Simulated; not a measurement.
# Zr6Os: from a guess to a relaxed structure

Aim: relax a trial structure of Zr6Os and see where it ends.

Program: an electronic-structure code. Level of theory: DFT PBE, scalar-relativistic, plane waves, PAW. These are calculated values, not measurements.

2 further runs of the same task are left out: 1 that didn't finish, 1 set aside as unsound or not needed.

## 1. The starting structure

It takes space group Pm-3m (No. 221, cubic). The conventional cell has a = 4.907 Å, b = 4.907 Å, c = 4.907 Å, α = 90.00°, β = 90.00°, γ = 90.00°. Zr (site symmetry 4mm) has 5 Zr at 1.96 to 2.08 Å as nearest neighbours. Os (site symmetry m-3m) is surrounded by 24 Zr at 3.61 Å.

As a file:

```cif
data_structure
_symmetry_space_group_name_H-M 'Pm-3m'
_symmetry_Int_Tables_number 221
_cell_length_a 4.9070
_cell_length_b 4.9070
_cell_length_c 4.9070
_cell_angle_alpha 90.000
_cell_angle_beta 90.000
_cell_angle_gamma 90.000
_cell_volume 118.15
loop_
_atom_site_label
_atom_site_type_symbol
_atom_site_symmetry_multiplicity
_atom_site_Wyckoff_symbol
_atom_site_fract_x
_atom_site_fract_y
_atom_site_fract_z
_atom_site_occupancy
Zr1 Zr 6 f 0.50000 0.50000 0.20000 1
Os1 Os 1 a 0.00000 0.00000 0.00000 1
```

A structure generator made this guess: species swapped into a database cell of CaB6 (Pm-3m, No. 221), with Os on the Ca sites and Zr on the B sites. The dimensions are guesses.

## 2. Probe: one point on a coarse mesh

File input.yaml:

```yaml
crystal:
  lattice:
    - [4.90698103, 0.0, 0.0]
    - [0.0, 4.90698103, 0.0]
    - [0.0, 0.0, 4.90698103]
  atoms:
    - { symbol: Zr, position: [0.5, 0.5, 0.2] }
    - { symbol: Zr, position: [0.5, 0.5, 0.8] }
    - { symbol: Zr, position: [0.2, 0.5, 0.5] }
    - { symbol: Zr, position: [0.8, 0.5, 0.5] }
    - { symbol: Zr, position: [0.5, 0.2, 0.5] }
    - { symbol: Zr, position: [0.5, 0.8, 0.5] }
    - { symbol: Os, position: [0.0, 0.0, 0.0] }
basis:
  ecutwfc: 420
kpoints:
  mp_grid: { grid: [4, 4, 4] }
hamiltonian:
  xc: pbe
scf:
  occupations: { method: gaussian, width: 0.1 }
  lower_state_search: "off"
output:
  forces: true
  stress: true
  eigenvalues: true
```

Started as:

```console
> dft run input.yaml --threads 1 --pin off --max-ram 2048MiB --backend cpu --events-out ev --progress --plain --runs-dir out
```

Output (excerpt; [...] marks lines left out):

```text
Warning: RAYON_NUM_THREADS=1 ignored (pool sized by the plan → 1); use --threads N
[...]
Pseudopotentials: kind: paw
Pseudopotential: Zr, paw, valence charge 12, recommended cutoff 420 eV (normal), Zr.paw
Pseudopotential: Os, paw, valence charge 16, recommended cutoff 420 eV (normal), Os.paw
Functional definition: PBE
[...]
Crystal: 7 atoms, lattice volume = 118.153 Å³
Basis set: ecut = 420 eV, 2325 PW (Γ), exchange–correlation on 72×72×72 points (8 copies of the dense FFT grid, shifted against one another)
Bands: 53, of which v1, the nominal top of the filled ones, is band 44 counted from 1 (43 counted from 0)
Symmetry: 48 space group operations
Space group: Pm-3m (ITA 221), of the structure as read, at distance tolerance 4.9e-5 Å
k-points: 10 of 64
[...]
SCF iter   1: F=—  HF=-36430.173190 eV  |F-HF|=—  |Δ(HF+E_count)|=         —  Δρ=8.82e-2  dr2=1.26e1  ethr=1.77e-3  ⟨swp⟩=6.3  Hψ=2026  notcnv=0
[...]
SCF iter   8: F=-36426.977092 eV  HF=-36426.977092 eV  |F-HF|=2.34e-9  |Δ(HF+E_count)|=   2.38e-7  Δρ=5.67e-6  dr2=3.68e-8  ethr=1.14e-10  ⟨swp⟩=10.3  Hψ=2690  notcnv=0
[...]
SCF converged after 8 iterations
Free energy (F): -36426.977092 eV
[...]
E sigma→0 (E₀):  -36426.942652 eV
Entropy (-TS):   -0.068880 eV (-9.840 meV/atom)
Fermi energy:    18.707474 eV
[...]
--- Forces (eV/Å), atoms counted from 1 ---
  atom   1  Zr     0.00000000    -0.00000000   -18.52020629
  atom   2  Zr     0.00000000    -0.00000000    18.52020629
  atom   3  Zr   -18.52020629    -0.00000000     0.00000000
  atom   4  Zr    18.52020629     0.00000000     0.00000000
  atom   5  Zr     0.00000000   -18.52020629     0.00000000
  atom   6  Zr    -0.00000000    18.52020629     0.00000000
  atom   7  Os    -0.00000000    -0.00000000     0.00000000
[...]
--- Stress (GPa, compression-positive) ---
      166.335362       0.000000       0.000000
        0.000000     166.335362       0.000000
        0.000000       0.000000     166.335362
  P = ⅓ Tr σ = 166.3354 GPa (1663.354 kbar)
--- Band table (eV; the first three rows and the last of 10) ---
[...]
```

Wall time 4.7 s (1 thread of Arm Neoverse V2, shared host); peak memory 0.39 GiB.

The probe gives pressure 166.3 GPa, largest force 18.52 eV/Å, gap on this mesh none (metal). A cheap, loose relaxation comes first.

## 3. A loose first relaxation

input.yaml: that of step 2 with these lines changed.

```diff
@@ -26 +26,6 @@
   eigenvalues: true
+relax:
+  adjacent_minimum: "off"
+  f_tol: 0.04
+  max_steps: 70
+  cell: { stress_tol: 0.4 }
```

Started as:

```console
> dft run input.yaml --threads 1 --pin off --max-ram 2048MiB --backend cpu --events-out ev --progress --plain --runs-dir out
```

Output:

```text
Warning: RAYON_NUM_THREADS=1 ignored (pool sized by the plan → 1); use --threads N
Engine: dft, aarch64-unknown-linux-gnu
[... 4 set-up lines as earlier in the session ...]
  parameter kappa = 0.804
  parameter beta = 0.06672455060314922
  exchange = pbe_x(kappa = kappa, mu = beta*pi^2/3)
  correlation = pbe_c(beta = beta)
Crystal: 7 atoms, lattice volume = 118.153 Å³
Basis set: ecut = 420 eV, 2325 PW (Γ), exchange–correlation on 72×72×72 points (8 copies of the dense FFT grid, shifted against one another)
Bands: 53, of which v1, the nominal top of the filled ones, is band 44 counted from 1 (43 counted from 0)
[... 2 set-up lines as earlier in the session ...]
k-points: 10 of 64
Non-local potential: Zr, projectors of the file, l = 0: 3, l = 1: 2, l = 2: 2, l = 3: 2
Non-local potential: Os, projectors of the file, l = 0: 3, l = 1: 2, l = 2: 2, l = 3: 1
PAW form: soft (Blöchl's): semilocal exchange-correlation on the pseudo side does not see the compensation charge
PAW one-centre angular grid: Zr, 590 points (default); XC on 64 Gauss nodes
PAW one-centre angular grid: Os, 590 points (default); XC on 64 Gauss nodes
Initial density: superposition of atomic densities (neutral atoms: chi_scale 0, normalization atom), corrected by the library's trained network
Initial wavefunctions: pseudopotential atomic-orbital guess
Functional: x = pbe(κ = 0.804, μ = 0.2195149727645171), c = pbe(β = 0.06672455060314922)
SCF iter   1: F=—  HF=-36430.173190 eV  |F-HF|=—  |Δ(HF+E_count)|=         —  Δρ=8.82e-2  dr2=1.26e1  ethr=1.77e-3  ⟨swp⟩=6.3  Hψ=2026  notcnv=0
preconditioner: auto → Kerker (q_TF=auto, 2.598 Å⁻¹)  [metal: Δε(μ)=0.019 eV  Ē_g=4.268 eV  σ=0.100 eV  W_gap=0.10  n_scr=32 (ndim 8)  ℏωp=19.3 eV  f_vac=0.004  D(μ)=8.35/eV (n_scr^D=80)]
SCF iter   2: F=—  HF=-36427.949166 eV  |F-HF|=—  |Δ(HF+E_count)|=    2.22e0  Δρ=5.04e-2  dr2=4.26e0  ethr=1.77e-3  ⟨swp⟩=2.8  Hψ=1018  notcnv=0  defer=18
preconditioner: auto → Resta (q_TF=auto, 2.598 Å⁻¹)  ε∞=21.3  [insulator: Δε(μ)=0.103 eV  Ē_g=4.287 eV  σ=0.100 eV  W_gap=0.51  n_scr=32 (ndim 8)  ℏωp=19.3 eV  f_vac=0.002  D(μ)=9.71/eV (n_scr^D=122)  ε∞_Penn≈21.3]
SCF iter   3: F=—  HF=-36426.980395 eV  |F-HF|=—  |Δ(HF+E_count)|=   9.69e-1  Δρ=6.14e-3  dr2=5.31e-2  ethr=1.77e-3  ⟨swp⟩=3.2  Hψ=1126  notcnv=0  defer=18
SCF iter   4: F=—  HF=-36426.977125 eV  |F-HF|=—  |Δ(HF+E_count)|=   3.27e-3  Δρ=1.96e-3  dr2=5.03e-3  ethr=6.03e-5  ⟨swp⟩=1.9  Hψ=691  notcnv=0  defer=18
SCF iter   5: F=—  HF=-36426.977319 eV  |F-HF|=—  |Δ(HF+E_count)|=   1.94e-4  Δρ=6.50e-4  dr2=7.00e-4  ethr=5.72e-6  ⟨swp⟩=1.4  Hψ=546  notcnv=0  defer=18
SCF iter   6: F=—  HF=-36426.977305 eV  |F-HF|=—  |Δ(HF+E_count)|=   1.44e-5  Δρ=1.40e-4  dr2=4.63e-5  ethr=7.95e-7  ⟨swp⟩=2.0  Hψ=611  notcnv=0  defer=18
SCF iter   7: F=—  HF=-36426.977092 eV  |F-HF|=—  |Δ(HF+E_count)|=   2.13e-4  Δρ=3.29e-5  dr2=1.57e-6  ethr=5.26e-8  ⟨swp⟩=1.7  Hψ=563  notcnv=0  defer=18
SCF iter   8: F=-36426.977092 eV  HF=-36426.977092 eV  |F-HF|=2.34e-9  |Δ(HF+E_count)|=   2.38e-7  Δρ=5.67e-6  dr2=3.68e-8  ethr=1.14e-10  ⟨swp⟩=10.3  Hψ=2690  notcnv=0
SCF 1 converged in 8 iterations: F = -36426.977092 eV  dr2 = 3.68e-8
relax step   1: F+E_penalty+E_count = -36426.97709246 eV  Δ(F+E_penalty+E_count) = +0.000e0 eV  max|allowed force component| = 1.852e1 eV/Å  Δτ_max = 0.0000 Å  P = +166.335 GPa  Ω = 118.153 Å³  (8 SCF iters, dr2 threshold 1.00e-7 eV, accepted)
[... from here on, the SCF cycles and remarks between the steps are left out ...]
relax step   2: F+E_penalty+E_count = -36444.61409369 eV  Δ(F+E_penalty+E_count) = -1.764e1 eV  max|allowed force component| = 2.258e0 eV/Å  Δτ_max = 0.0757 Å  P = +92.157 GPa  Ω = 136.712 Å³  energy of the carried Pulay correction = -3.208e-2 eV  (12 SCF iters, dr2 threshold 7.00e-7 eV, accepted)
relax step   3: F+E_penalty+E_count = -36453.46058615 eV  Δ(F+E_penalty+E_count) = -8.846e0 eV  max|allowed force component| = 2.172e0 eV/Å  Δτ_max = 0.0190 Å  P = +53.222 GPa  Ω = 156.950 Å³  energy of the carried Pulay correction = -6.217e-2 eV  (12 SCF iters, dr2 threshold 7.00e-7 eV, accepted)
relax step   4: F+E_penalty+E_count = -36459.04898783 eV  Δ(F+E_penalty+E_count) = -5.588e0 eV  max|allowed force component| = 1.036e0 eV/Å  Δτ_max = 0.0092 Å  P = +29.837 GPa  Ω = 178.744 Å³  energy of the carried Pulay correction = -9.008e-2 eV  (12 SCF iters, dr2 threshold 7.00e-7 eV, accepted)
relax step   5: F+E_penalty+E_count = -36462.25278186 eV  Δ(F+E_penalty+E_count) = -3.204e0 eV  max|allowed force component| = 6.271e-1 eV/Å  Δτ_max = 0.0040 Å  P = +13.480 GPa  Ω = 203.132 Å³  energy of the carried Pulay correction = -1.170e-1 eV  (13 SCF iters, dr2 threshold 7.00e-7 eV, accepted)
relax step   6: F+E_penalty+E_count = -36463.42517450 eV  Δ(F+E_penalty+E_count) = -1.172e0 eV  max|allowed force component| = 6.817e-2 eV/Å  Δτ_max = 0.0052 Å  P = +2.030 GPa  Ω = 228.833 Å³  energy of the carried Pulay correction = -1.414e-1 eV  (13 SCF iters, dr2 threshold 7.00e-7 eV, accepted)
relax step   7: F+E_penalty+E_count = -36463.45655866 eV  Δ(F+E_penalty+E_count) = -3.138e-2 eV  max|allowed force component| = 4.687e-2 eV/Å  Δτ_max = 0.0008 Å  P = +0.185 GPa  Ω = 234.069 Å³  energy of the carried Pulay correction = -1.460e-1 eV  (10 SCF iters, dr2 threshold 7.00e-7 eV, accepted)
relax step   8: F+E_penalty+E_count = -36463.45659751 eV  Δ(F+E_penalty+E_count) = -3.885e-5 eV  max|allowed force component| = 3.165e-2 eV/Å  Δτ_max = 0.0006 Å  P = +0.009 GPa  Ω = 234.627 Å³  energy of the carried Pulay correction = -1.465e-1 eV  (8 SCF iters, dr2 threshold 1.37e-7 eV, accepted)
relax step   9: F+E_penalty+E_count = -36464.64267993 eV  Δ(F+E_penalty+E_count) = -1.186e0 eV  max|allowed force component| = 8.099e-3 eV/Å  Δτ_max = 0.0000 Å  P = +5.710 GPa  Ω = 234.627 Å³  stress off target by 5.71e0 GPa  SCF on the basis re-selected at this cell (its energy is not comparable with the rows above)  (9 SCF iters)
relax step  10: F+E_penalty+E_count = -36465.22654749 eV  Δ(F+E_penalty+E_count) = -5.839e-1 eV  max|allowed force component| = 1.758e-1 eV/Å  Δτ_max = 0.0134 Å  P = +2.117 GPa  Ω = 259.381 Å³  energy of the carried Pulay correction = -5.014e-3 eV  (12 SCF iters, dr2 threshold 7.00e-7 eV, accepted)
relax step  11: F+E_penalty+E_count = -36465.44893495 eV  Δ(F+E_penalty+E_count) = -2.224e-1 eV  max|allowed force component| = 4.765e-1 eV/Å  Δτ_max = 0.0307 Å  P = -0.248 GPa  Ω = 290.483 Å³  energy of the carried Pulay correction = -1.408e-2 eV  (16 SCF iters, dr2 threshold 7.00e-7 eV, accepted)
relax step  12: F+E_penalty+E_count = -36465.12440407 eV  Δ(F+E_penalty+E_count) = +3.245e-1 eV  max|allowed force component| = 1.790e0 eV/Å  Δτ_max = 0.1057 Å  P = +2.636 GPa  Ω = 315.154 Å³  energy of the carried Pulay correction = -2.030e-2 eV  (9 SCF iters, dr2 threshold 7.00e-7 eV, rejected (line search))
relax step  13: F+E_penalty+E_count = -36465.51147758 eV  Δ(F+E_penalty+E_count) = -6.254e-2 eV  max|allowed force component| = 1.170e-1 eV/Å  Δτ_max = 0.0311 Å  P = -0.071 GPa  Ω = 302.359 Å³  energy of the carried Pulay correction = -1.718e-2 eV  (11 SCF iters, accepted)
relax step  14: F+E_penalty+E_count = -36465.51416633 eV  Δ(F+E_penalty+E_count) = -2.689e-3 eV  max|allowed force component| = 3.211e-3 eV/Å  Δτ_max = 0.0083 Å  P = +0.025 GPa  Ω = 305.393 Å³  energy of the carried Pulay correction = -1.794e-2 eV  (7 SCF iters, dr2 threshold 7.00e-7 eV, accepted)
relax step  15: F+E_penalty+E_count = -36465.53255316 eV  Δ(F+E_penalty+E_count) = -1.839e-2 eV  max|allowed force component| = 1.340e-3 eV/Å  Δτ_max = 0.0000 Å  P = +0.088 GPa  Ω = 305.393 Å³  stress off target by 8.76e-2 GPa  SCF on the basis re-selected at this cell (its energy is not comparable with the rows above)  (8 SCF iters)
basis re-selected at this cell: Δ(F+E_penalty+E_count) = -1.839e-2 eV, ΔP = +0.063 GPa vs the last step (what re-selecting the basis moved, of the pressure what is left beyond the Pulay correction that the steps carried, after the strain that the cell walked since its last selection, with what the two solves' SCF thresholds leave and, on support functions, any second-order correction that the steps lacked; it is no measure of the basis error at this ecutwfc). The dense FFT grid was sized anew with the basis: this SCF ran on 48×48×48 points, the steps before it on 45×45×45, so part of this shift can come from that change (see relax.cell in the input reference). This SCF's stress stands 8.76e-2 GPa from its target on what of the cell is left free (relax.cell.stress_tol is 4.00e-1 GPa) and its largest allowed force component is 1.34e-3 eV/Å (relax.f_tol is 4.00e-2 eV/Å): within both
SCF converged after 8 iterations
Free energy (F): -36465.532553 eV
Harris-Foulkes:  -36465.532553 eV  (|F-HF|=2.47e-10)
Internal energy: -36465.372173 eV  (E = F + TS)
E sigma→0 (E₀):  -36465.452363 eV
Entropy (-TS):   -0.160380 eV (-22.911 meV/atom)
Fermi energy:    5.416198 eV
--- Per-component energies (eV) ---
  E_band       = -1533.819045
  E_kinetic    = 2559.947748
  E_local      = -9810.699460  (includes V_loc(G=0)·N_el)
  E_nonlocal   = 497.890296
  E_hartree    = 3662.376327
  E_xc         = -1219.818187
  E_vxc        = -1406.861067  (∫ρ·V_xc dr)
  E_paw        = -26741.287522  (= ΣΔE_a)
  E_vpaw       = -698.848873  (= ΣTr[D̂ρ^β])
  E_aug_tail   = 0.000087  (compensation charges beyond the density's cutoff)
  E_ewald      = -5413.781462
  E_smearing   = -0.160380  (= −TS)
  E_closure    = 0.000000  (closes the sum)
  Σ components = -36465.532553   (vs F -36465.532553, Δ=0.00e0)
--- Forces (eV/Å), atoms counted from 1 ---
  atom   1  Zr     0.00000000     0.00000000    -0.00134033
  atom   2  Zr    -0.00000000    -0.00000000     0.00134033
  atom   3  Zr    -0.00134033     0.00000000     0.00000000
  atom   4  Zr     0.00134033    -0.00000000     0.00000000
  atom   5  Zr    -0.00000000    -0.00134033    -0.00000000
  atom   6  Zr     0.00000000     0.00134033     0.00000000
  atom   7  Os     0.00000000     0.00000000    -0.00000000
  max |Σ_I F_I| component: 3.65e-17 eV/Å
--- Stress (GPa, compression-positive) ---
        0.087598       0.000000      -0.000000
        0.000000       0.087598      -0.000000
       -0.000000      -0.000000       0.087598
  P = ⅓ Tr σ = 0.0876 GPa (0.876 kbar)
--- Band table (eV; the first three rows and the last of 10) ---
  k-point 0: bands = ["-79.3092", "-43.4323", "-43.1704", "-43.1704", "-43.1073", "-43.1073", "-43.1073", "-38.7562", "-38.7562", "-38.7562", "-22.6000", "-21.6618", "-21.6618", "-21.6618", "-21.6117", "-21.6117", "-21.6117", "-21.4997", "-21.4997", "-21.2741", "-21.2741", "-21.2741", "-20.8347", "-20.8347", "-20.8347", "-20.6056", "-20.6056", "-20.6056", "1.5317", "2.7547", "4.2117", "4.2117", "4.2117", "4.4452", "4.4452", "4.7834", "4.8900", "4.8900", "4.8900", "5.4480", "5.4480", "5.4480", "5.4724", "5.4724", "5.4791", "5.7209", "5.7209", "5.7209", "5.8340", "5.8340", "5.8340", "6.1882", "6.1882"]
[... 3 lines left out ...]
--- Relaxed structure (13 steps of the walk, 12 accepted, 2 SCFs on fresh bases) ---
  F+E_penalty+E_count = -36465.53255316 eV   max|allowed force component| = 1.340e-3 eV/Å   (the final SCF, on the basis selected at the relaxed cell)
  cell:  # Å, volume = 305.3935 Å³
    - [6.734208813808291, 8.466067047202225e-33, -9.116068403432917e-33]
    - [7.503102075008607e-33, 6.734208813808291, 1.2197556314452493e-33]
    - [-1.0656812358942704e-32, 1.861732279574328e-33, 6.734208813808291]
  atoms:
    - { symbol: Zr, position: [0.5, 0.5, 0.20164396661274855] }
    - { symbol: Zr, position: [0.5, 0.5, 0.7983560333872515] }
    - { symbol: Zr, position: [0.20164396661274855, 0.5, 0.5] }
    - { symbol: Zr, position: [0.7983560333872515, 0.5, 0.5] }
    - { symbol: Zr, position: [0.5, 0.20164396661274853, 0.5] }
    - { symbol: Zr, position: [0.5, 0.7983560333872515, 0.5] }
    - { symbol: Os, position: [1.3888346098200661e-19, 1.7360432622751013e-19, -2.588282681937429e-19] }
```

It took 1.9 min on 1 thread of Arm Neoverse V2, shared host; peak memory 0.55 GiB.

Step by step:

| step | energy from step 1 (eV/cell) | largest force component (eV/Å) | pressure (GPa) | volume (Å³) |
| --- | --- | --- | --- | --- |
| 1 | 0.0000 | 18.5202 | 166.34 | 118.15 |
| 2 | -17.6370 | 2.2578 | 92.16 | 136.71 |
| 3 | -26.4835 | 2.1715 | 53.22 | 156.95 |
| 4 | -32.0719 | 1.0365 | 29.84 | 178.74 |
| 5 | -35.2757 | 0.6271 | 13.48 | 203.13 |
| 6 | -36.4481 | 0.0682 | 2.03 | 228.83 |
| 7 | -36.4795 | 0.0469 | 0.18 | 234.07 |
| 8 | -36.4795 | 0.0316 | 0.01 | 234.63 |
| 9 | -37.6656 | 0.0081 | 5.71 | 234.63 |
| 10 | -38.2495 | 0.1758 | 2.12 | 259.38 |
| 11 | -38.4718 | 0.4765 | -0.25 | 290.48 |
| 12 | -38.1473 | 1.7901 | 2.64 | 315.15 |
| 13 | -38.5344 | 0.1170 | -0.07 | 302.36 |
| 14 | -38.5371 | 0.0032 | 0.02 | 305.39 |
| 15 | -38.5555 | 0.0013 | 0.09 | 305.39 |

Step 1 is the start. Steps 9, 15 each repeat the geometry before them on a plane-wave basis chosen anew, so the energy can jump there without any move. Step 12 was tried and not accepted.

|  | before | after | change |
| --- | --- | --- | --- |
| a (Å) | 4.907 | 6.734 | +37.2 % |
| b (Å) | 4.907 | 6.734 | +37.2 % |
| c (Å) | 4.907 | 6.734 | +37.2 % |
| volume (Å³/atom) | 16.88 | 43.63 | +158.5 % |
| shortest distance (Å) | 1.963 | 2.716 | +38.4 % |
| space group (0.01 Å) | Pm-3m | Pm-3m | same |

Forces and stress were held to the start's 48 operations: a distortion of lower symmetry was not tested.

(Continued in part 2 of 2.)
